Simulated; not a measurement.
# RbOs2O6: the cost of one run

Program: an electronic-structure code. Level of theory: DFT PBE, scalar-relativistic, plane waves, PAW. These are calculated values, not measurements.

## (1) The system as given

The structure is cubic, space group Fd-3m (No. 227). Conventional cell: a = 10.114 Å, b = 10.114 Å, c = 10.114 Å, α = 90.00°, β = 90.00°, γ = 90.00°. Rb (site symmetry -43m) has 6 O at 3.12 Å as nearest neighbours. Around Os (site symmetry -3m) lie 6 O at 1.91 Å. O (site symmetry 2mm) is surrounded by 2 Os at 1.91 Å.

Coordinates:

```cif
data_structure
_symmetry_space_group_name_H-M 'P 1'
_symmetry_Int_Tables_number 1
_cell_length_a 7.1516
_cell_length_b 7.1516
_cell_length_c 7.1516
_cell_angle_alpha 60.000
_cell_angle_beta 60.000
_cell_angle_gamma 60.000
_cell_volume 258.64
loop_
_atom_site_label
_atom_site_type_symbol
_atom_site_fract_x
_atom_site_fract_y
_atom_site_fract_z
_atom_site_occupancy
Rb1 Rb 0.00000 0.00000 0.00000 1
Rb2 Rb 0.25000 0.25000 0.25000 1
Os1 Os 0.62500 0.62500 0.62500 1
Os2 Os 0.12500 0.62500 0.62500 1
Os3 Os 0.62500 0.62500 0.12500 1
Os4 Os 0.62500 0.12500 0.62500 1
O1 O 0.55820 0.94180 0.94180 1
O2 O 0.69180 0.30820 0.69180 1
O3 O 0.94180 0.55820 0.55820 1
O4 O 0.30820 0.69180 0.30820 1
O5 O 0.94180 0.55820 0.94180 1
O6 O 0.69180 0.69180 0.30820 1
O7 O 0.55820 0.94180 0.55820 1
O8 O 0.30820 0.30820 0.69180 1
O9 O 0.69180 0.30820 0.30820 1
O10 O 0.94180 0.94180 0.55820 1
O11 O 0.30820 0.69180 0.69180 1
O12 O 0.55820 0.55820 0.94180 1
```

## (2) Full relaxation

File input.yaml:

```yaml
crystal:
  lattice:
    - [0.0, 5.056965, 5.056965]
    - [5.056965, 0.0, 5.056965]
    - [5.056965, 5.056965, 0.0]
  atoms:
    - { symbol: Rb, position: [0.0, 0.0, 0.0] }
    - { symbol: Rb, position: [0.25, 0.25, 0.25] }
    - { symbol: Os, position: [0.625, 0.625, 0.625] }
    - { symbol: Os, position: [0.125, 0.625, 0.625] }
    - { symbol: Os, position: [0.625, 0.625, 0.125] }
    - { symbol: Os, position: [0.625, 0.125, 0.625] }
    - { symbol: O, position: [0.5582, 0.9418, 0.9418] }
    - { symbol: O, position: [0.6918, 0.3082, 0.6918] }
    - { symbol: O, position: [0.9418, 0.5582, 0.5582] }
    - { symbol: O, position: [0.3082, 0.6918, 0.3082] }
    - { symbol: O, position: [0.9418, 0.5582, 0.9418] }
    - { symbol: O, position: [0.6918, 0.6918, 0.3082] }
    - { symbol: O, position: [0.5582, 0.9418, 0.5582] }
    - { symbol: O, position: [0.3082, 0.3082, 0.6918] }
    - { symbol: O, position: [0.6918, 0.3082, 0.3082] }
    - { symbol: O, position: [0.9418, 0.9418, 0.5582] }
    - { symbol: O, position: [0.3082, 0.6918, 0.6918] }
    - { symbol: O, position: [0.5582, 0.5582, 0.9418] }
basis:
  ecutwfc: 420
  ecutrho_ratio: 4
kpoints:
  mp_grid: { grid: [6, 6, 6] }
hamiltonian:
  xc: pbe
scf:
  occupations: { method: gaussian, width: 0.05 }
output:
  forces: true
  stress: true
  eigenvalues: true
relax:
  f_tol: 0.01
  max_steps: 60
  cell: { stress_tol: 0.04 }
```

Run with:

```
dft run input.yaml --threads 4 --pin off --max-ram 10240MiB --backend cpu --events-out ev --progress --plain --runs-dir out
```

Q: Estimate wall time and peak memory on 4 threads of Arm Neoverse V2, shared host.

About 45 s, with a peak of 1 GiB.
